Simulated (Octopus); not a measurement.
# A workflow on GeNH2F (SMILES [NH2][Ge][F]), part 4 of 4

Octopus 16.4.

## (5) Energy and gradient at PBE (scalar, in the pseudopotentials, sg15 potentials, box margin 4.5 angstrom, extra states 0, grid spacing 0.15 angstrom, mix field default) (run 6)

File geometry.xyz:

```xyz
5

N     -0.487720     0.362320    -0.196440
Ge     0.424080    -0.290480     1.225460
F      1.588280    -1.189180     0.243760
H     -1.290120     0.967320    -0.122340
H     -0.234520     0.150020    -1.150440
```

Run with:

```
OMP_NUM_THREADS=1 octopus > gs.log
```

Standard output:

```text
Version                : 16.4
************************** Calculation Mode **************************
Input: [CalculationMode = gs]
Input: [SpinComponents = unpolarized]
******************************* Space ********************************
Octopus will run in 3 dimension(s).
Octopus will treat the system as periodic in 0 dimension(s).
Input: [AllElectronType = no]
Input: [PseudopotentialSet = sg15]
Reading Coordinates from geometry.xyz
****************************** Species *******************************
  Species 'N'
    type             : pseudopotential
    file format      : UPF2
    valence charge   : 5.0
    atomic number    :   7
    form on file     : kleinman-bylander
    lmax             : 1
    llocal           : -1
    projectors per l : 2
    total projectors : 4
    application form : kleinman-bylander
    orbitals         :  0
    bound orbitals   :  0
  Species 'Ge'
    type             : pseudopotential
    file format      : UPF2
    valence charge   : 14.0
    atomic number    :  32
    form on file     : kleinman-bylander
    lmax             : 2
    llocal           : -1
    projectors per l : 2
    total projectors : 6
    application form : kleinman-bylander
    orbitals         :  0
    bound orbitals   :  0
  Species 'F'
    type             : pseudopotential
    file format      : UPF2
    valence charge   : 7.0
    atomic number    :   9
    form on file     : kleinman-bylander
    lmax             : 1
    llocal           : -1
    projectors per l : 2
    total projectors : 4
    application form : kleinman-bylander
    orbitals         :  0
    bound orbitals   :  0
  Species 'H'
    type             : pseudopotential
    file format      : UPF2
    valence charge   : 1.0
    atomic number    :   1
    form on file     : kleinman-bylander
    lmax             : 0
    llocal           : -1
    projectors per l : 2
    total projectors : 2
    application form : kleinman-bylander
    orbitals         :  0
    bound orbitals   :  0
***************************** Symmetries *****************************
Symmetry elements :
Symmetry group    : C1
Input: [CurvMethod = curv_affine]
Input: [DerivativesStencil = stencil_star]
Input: [SmearingFunction = semiconducting]
Input: [SymmetrizeDensity = no]
******************************* States *******************************
Total electronic charge  =       28.000
Number of states         =       14
States block-size        =        4
************************** Parallelization ***************************
Info: Octopus will run in *serial*
******************************** Grid ********************************
Simulation Box:
  Type = minimum
  Radius  [A] =   4.500
Main mesh:
  Spacing [A] = ( 0.150, 0.150, 0.150)    volume/point [A^3] =      0.00337
  # inner mesh =     203551
  # total mesh =     266705
  Grid Cutoff [eV] =  1671.245006    Grid Cutoff [Ry] =   122.834253
Input: [StatesPack = yes]
Input: [StatesOrthogonalization = cholesky_serial]
Info: the XCFunctional has been selected to match the pseudopotentials
      used in the calculation.
**************************** Theory Level ****************************
Input: [TheoryLevel = kohn_sham]
Exchange-correlation:
  Exchange
    Perdew, Burke & Ernzerhof (GGA)
  Correlation
    Perdew, Burke & Ernzerhof (GGA)
****************************** Hartree *******************************
Input: [DressedOrbitals = no]
The chosen Poisson solver is 'interpolating scaling functions'
Input: [FilterPotentials = filter_BSB]
Info: Pseudopotential for N
  Radii for localized parts:
    local part     =  1.2 A
    non-local part =  2.1 A
    orbitals       =  0.0 A
Info: Pseudopotential for Ge
  Radii for localized parts:
    local part     =  1.3 A
    non-local part =  1.7 A
    orbitals       =  0.0 A
Info: Pseudopotential for F
  Radii for localized parts:
    local part     =  1.2 A
    non-local part =  2.1 A
    orbitals       =  0.0 A
Info: Pseudopotential for H
  Radii for localized parts:
    local part     =  1.1 A
    non-local part =  1.7 A
    orbitals       =  0.0 A
Input: [RelativisticCorrection = non_relativistic]
Input: [DFTULevel = dft_u_none]
Input: [MagneticConstrain = 0]
****************** Approximate memory requirements *******************
Mesh
  global  :       2.0 MiB
  local   :       8.1 MiB
  total   :      10.2 MiB
States
  real    :      28.5 MiB (par_kpoints + par_states + par_domains)
  complex :      57.0 MiB (par_kpoints + par_states + par_domains)
Info: Generating external potential
      done.
Input: [InteractionTiming = timing_exact]
Info: Octopus initialization completed.
Info: Starting calculation mode.
Info: Allocating ground state wave-functions
      Block       1 contains       4 states:       1 -       4
      Block       2 contains       4 states:       5 -       8
      Block       3 contains       4 states:       9 -      12
      Block       4 contains       2 states:      13 -      14
Info: Ground-state allocation done.
Info: Could not find 'restart/gs' directory for restart.
Info: No restart information will be read.
** Warning:
**   Unable to read wavefunctions.
**   Starting from scratch!
**************************** Eigensolver *****************************
Input: [Eigensolver = cg]
Input: [Preconditioner = pre_filter]
Input: [PreconditionerFilterFactor = 0.5000]
Input: [SubspaceDiagonalization = standard]
Input: [MixField = potential] (what to mix during SCF cycles)
Input: [MixingScheme = broyden]
Info: Mixing uses    4 steps and restarts after   20 steps.
Input: [LCAOStart = lcao_states]
Input: [LCAOScaleFactor = 1.000]
Input: [LCAOMaximumOrbitalRadius = 10.58 A]
** Warning:
**   The are no atomic orbitals available, cannot do LCAO.
Info: Unnormalized total charge =     27.762742
Info: Renormalized total charge =     28.000000
Info: Setting up Hamiltonian.
Orthogonalizing wavefunctions.
Info: Ground-state restart information will be written to 'restart/gs'.
Info: SCF using real wavefunctions.
Info: Starting SCF iteration.
*********************** SCF CYCLE ITER #    1 ************************
 etot  =  3.32933958E+03 abs_ev   =  3.50E+04 rel_ev   =  1.32E+01
 ediff =        1.22E+02 abs_dens =  4.91E+01 rel_dens =  1.75E+00
Converged eigenvectors: 0
#  State  Eigenvalue [eV]  Occupation    Error
      1        7.156438    2.000000   ( 2.7E+00)
      2       89.240323    2.000000   ( 5.0E+00)
      3       96.360322    2.000000   ( 5.3E+00)
      4       98.544302    2.000000   ( 5.3E+00)
      5       99.491062    2.000000   ( 5.2E+00)
      6      100.070736    2.000000   ( 5.3E+00)
      7      100.716461    2.000000   ( 5.3E+00)
      8      101.790117    2.000000   ( 5.3E+00)
      9      102.465111    2.000000   ( 5.3E+00)
     10      103.695363    2.000000   ( 5.2E+00)
     11      105.251655    2.000000   ( 5.3E+00)
     12      105.774768    2.000000   ( 5.3E+00)
     13      107.208572    2.000000   ( 5.2E+00)
     14      107.623630    2.000000   ( 5.2E+00)
                                                                     ^
*********************** SCF CYCLE ITER #    2 ************************
 etot  = -5.02089131E+03 abs_ev   =  4.78E+03 rel_ev   =  2.24E+00
 ediff =        3.07E+02 abs_dens =  5.16E+01 rel_dens =  1.84E+00
Converged eigenvectors: 0
#  State  Eigenvalue [eV]  Occupation    Error
      1     -101.888717    2.000000   ( 1.0E+00)
      2     -101.141583    2.000000   ( 1.0E+00)
      3     -100.620818    2.000000   ( 1.1E+00)
      4      -99.823670    2.000000   ( 9.7E-01)
      5      -98.017237    2.000000   ( 1.0E+00)
      6      -90.499173    2.000000   ( 5.4E-01)
      7      -69.352839    2.000000   ( 9.4E-01)
      8      -67.089747    2.000000   ( 8.9E-01)
      9      -65.232405    2.000000   ( 9.4E-01)
     10      -61.770968    2.000000   ( 9.8E-01)
     11      -59.131930    2.000000   ( 9.9E-01)
     12      -53.929292    2.000000   ( 9.6E-01)
     13      -49.404452    2.000000   ( 1.0E+00)
     14      -47.964669    2.000000   ( 9.6E-01)
                                                                     ^
[eigenvalue tables of the cycles between left out]
*********************** SCF CYCLE ITER #    3 ************************
 etot  = -4.54444107E+03 abs_ev   =  4.21E+02 rel_ev   =  2.46E-01
 ediff =        1.75E+01 abs_dens =  4.14E+00 rel_dens =  1.48E-01
*********************** SCF CYCLE ITER #    4 ************************
 etot  = -4.28848727E+03 abs_ev   =  1.88E+02 rel_ev   =  1.23E-01
 ediff =        9.41E+00 abs_dens =  1.95E+00 rel_dens =  6.98E-02
*********************** SCF CYCLE ITER #    5 ************************
 etot  = -3.82989636E+03 abs_ev   =  3.37E+02 rel_ev   =  2.84E-01
 ediff =        1.69E+01 abs_dens =  1.93E+00 rel_dens =  6.89E-02
*********************** SCF CYCLE ITER #    6 ************************
 etot  = -3.58512901E+03 abs_ev   =  1.71E+02 rel_ev   =  1.68E-01
 ediff =        9.00E+00 abs_dens =  1.06E+00 rel_dens =  3.79E-02
*********************** SCF CYCLE ITER #    7 ************************
 etot  = -2.91574515E+03 abs_ev   =  4.95E+02 rel_ev   =  9.53E-01
 ediff =        2.46E+01 abs_dens =  2.51E+00 rel_dens =  8.96E-02
*********************** SCF CYCLE ITER #    8 ************************
 etot  = -2.82366298E+03 abs_ev   =  2.52E+01 rel_ev   =  5.10E-02
 ediff =        3.38E+00 abs_dens =  8.94E-01 rel_dens =  3.19E-02
*********************** SCF CYCLE ITER #    9 ************************
 etot  = -2.81719578E+03 abs_ev   =  4.45E+00 rel_ev   =  8.92E-03
 ediff =        2.38E-01 abs_dens =  2.43E-01 rel_dens =  8.69E-03
*********************** SCF CYCLE ITER #   10 ************************
 etot  = -2.83360011E+03 abs_ev   =  5.47E+00 rel_ev   =  1.08E-02
 ediff =        6.03E-01 abs_dens =  2.03E-01 rel_dens =  7.25E-03
*********************** SCF CYCLE ITER #   11 ************************
 etot  = -2.85891217E+03 abs_ev   =  1.16E+01 rel_ev   =  2.24E-02
 ediff =        9.30E-01 abs_dens =  2.06E-01 rel_dens =  7.37E-03
*********************** SCF CYCLE ITER #   12 ************************
 etot  = -2.87735136E+03 abs_ev   =  9.52E+00 rel_ev   =  1.81E-02
 ediff =        6.78E-01 abs_dens =  2.00E-01 rel_dens =  7.15E-03
*********************** SCF CYCLE ITER #   13 ************************
 etot  = -2.88563667E+03 abs_ev   =  2.75E+00 rel_ev   =  5.21E-03
 ediff =        3.04E-01 abs_dens =  7.99E-02 rel_dens =  2.85E-03
*********************** SCF CYCLE ITER #   14 ************************
 etot  = -2.88059332E+03 abs_ev   =  4.39E+00 rel_ev   =  8.38E-03
 ediff =        1.85E-01 abs_dens =  4.25E-02 rel_dens =  1.52E-03
*********************** SCF CYCLE ITER #   15 ************************
 etot  = -2.88047539E+03 abs_ev   =  2.19E-01 rel_ev   =  4.19E-04
 ediff =        4.33E-03 abs_dens =  3.08E-02 rel_dens =  1.10E-03
*********************** SCF CYCLE ITER #   16 ************************
 etot  = -2.88060735E+03 abs_ev   =  8.55E-03 rel_ev   =  1.63E-05
 ediff =        4.85E-03 abs_dens =  8.48E-03 rel_dens =  3.03E-04
*********************** SCF CYCLE ITER #   17 ************************
 etot  = -2.88010567E+03 abs_ev   =  2.20E-01 rel_ev   =  4.19E-04
 ediff =        1.84E-02 abs_dens =  6.39E-03 rel_dens =  2.28E-04
*********************** SCF CYCLE ITER #   18 ************************
 etot  = -2.88002628E+03 abs_ev   =  1.88E-02 rel_ev   =  3.59E-05
 ediff =        2.92E-03 abs_dens =  1.44E-03 rel_dens =  5.15E-05
*********************** SCF CYCLE ITER #   19 ************************
 etot  = -2.88005823E+03 abs_ev   =  2.47E-02 rel_ev   =  4.72E-05
 ediff =        1.17E-03 abs_dens =  5.00E-04 rel_dens =  1.79E-05
*********************** SCF CYCLE ITER #   20 ************************
 etot  = -2.88006088E+03 abs_ev   =  9.28E-03 rel_ev   =  1.77E-05
 ediff =        9.75E-05 abs_dens =  2.79E-04 rel_dens =  9.95E-06
*********************** SCF CYCLE ITER #   21 ************************
 etot  = -2.88005416E+03 abs_ev   =  2.22E-03 rel_ev   =  4.25E-06
 ediff =        2.47E-04 abs_dens =  8.19E-05 rel_dens =  2.92E-06
*********************** SCF CYCLE ITER #   22 ************************
 etot  = -2.88005325E+03 abs_ev   =  4.29E-04 rel_ev   =  8.19E-07
 ediff =        3.34E-05 abs_dens =  2.90E-05 rel_dens =  1.04E-06
*********************** SCF CYCLE ITER #   23 ************************
 etot  = -2.88005325E+03 abs_ev   =  3.83E-04 rel_ev   =  7.31E-07
 ediff =        8.39E-10 abs_dens =  3.01E-05 rel_dens =  1.07E-06
*********************** SCF CYCLE ITER #   24 ************************
 etot  = -2.88005277E+03 abs_ev   =  2.58E-04 rel_ev   =  4.93E-07
 ediff =        1.78E-05 abs_dens =  8.16E-06 rel_dens =  2.92E-07
Converged eigenvectors: 0
#  State  Eigenvalue [eV]  Occupation    Error
      1      -29.681617    2.000000   ( 7.9E-07)
      2      -29.172887    2.000000   ( 1.1E-06)
      3      -29.168025    2.000000   ( 1.1E-06)
      4      -29.014177    2.000000   ( 1.3E-06)
      5      -28.909524    2.000000   ( 1.1E-06)
      6      -27.443827    2.000000   ( 8.8E-07)
      7      -21.173467    2.000000   ( 1.0E-06)
      8      -13.313150    2.000000   ( 1.6E-07)
      9      -12.440335    2.000000   ( 2.1E-07)
     10      -10.086525    2.000000   ( 1.3E-07)
     11       -9.141284    2.000000   ( 1.0E-07)
     12       -8.815497    2.000000   ( 2.2E-07)
     13       -6.832222    2.000000   ( 1.8E-07)
     14       -6.687210    2.000000   ( 8.9E-07)
                                                                     ^
*********************** SCF CYCLE ITER #   25 ************************
 etot  = -2.88005258E+03 abs_ev   =  2.86E-05 rel_ev   =  5.46E-08
 ediff =        6.88E-06 abs_dens =  6.77E-06 rel_dens =  2.42E-07
Converged eigenvectors: 0
#  State  Eigenvalue [eV]  Occupation    Error
      1      -29.681619    2.000000   ( 4.2E-07)
      2      -29.172890    2.000000   ( 6.8E-07)
      3      -29.168028    2.000000   ( 1.0E-06)
      4      -29.014179    2.000000   ( 1.1E-06)
      5      -28.909527    2.000000   ( 1.0E-06)
      6      -27.443824    2.000000   ( 7.4E-07)
      7      -21.173463    2.000000   ( 7.6E-07)
      8      -13.313151    2.000000   ( 1.5E-07)
      9      -12.440332    2.000000   ( 1.2E-07)
     10      -10.086522    2.000000   ( 1.1E-07)
     11       -9.141280    2.000000   ( 8.0E-08)
     12       -8.815492    2.000000   ( 1.5E-07)
     13       -6.832218    2.000000   ( 1.4E-07)
     14       -6.687207    2.000000   ( 6.2E-07)
                                                                     ^
Info: SCF converged in   25 iterations
** Warning:
**   Some of the states are not fully converged!
Info: Number of matrix-vector products:       4713
Octopus emitted 3 warnings.
```

Run time: 54 s. Hardware: 1 thread of Intel Xeon 6975P-C (Granite Rapids), shared host; peak memory 0.2 GiB.

## (6) Overview of the runs

```tsv
run	level	potential filter	sweep point	energy (Eh)	dipole moment (D)	HOMO energy (eV)	wall time
1	PBE (scalar, in the pseudopotentials, sg15 potentials, box margin 4.5 angstrom, extra states 0, grid spacing 0.195 angstrom, mix field default)	filter_none	1	-105.920801	2.58	-6.70	19 s
2	PBE (scalar, in the pseudopotentials, sg15 potentials, box margin 4.5 angstrom, extra states 0, grid spacing 0.195 angstrom, mix field default)	filter_TS	2	-105.939625	2.58	-6.70	20 s
3	PBE (scalar, in the pseudopotentials, sg15 potentials, box margin 4.5 angstrom, extra states 0, grid spacing 0.195 angstrom, mix field default)	filter_BSB	3	-105.865942	2.58	-6.70	19 s
4	PBE (scalar, in the pseudopotentials, sg15 potentials, box margin 4.5 angstrom, extra states 0, grid spacing 0.15 angstrom, mix field default)	filter_none	4	-105.841766	2.56	-6.69	49 s
5	PBE (scalar, in the pseudopotentials, sg15 potentials, box margin 4.5 angstrom, extra states 0, grid spacing 0.15 angstrom, mix field default)	filter_TS	5	-105.840584	2.56	-6.69	61 s
6	PBE (scalar, in the pseudopotentials, sg15 potentials, box margin 4.5 angstrom, extra states 0, grid spacing 0.15 angstrom, mix field default)	filter_BSB	6	-105.839986	2.56	-6.69	54 s
```

## (7) Outcome

This closing draws on all 4 parts.

| quantity | value |
| --- | --- |
| run 6, PBE: total energy | -105.83999 Eh |
| run 6, PBE: dipole moment | 2.56 D |
| run 6, PBE: HOMO energy | -6.69 eV |

In words: Over the runs the total energy spans 2.711 eV. All runs together took 3.7 min, the longest 61 s.
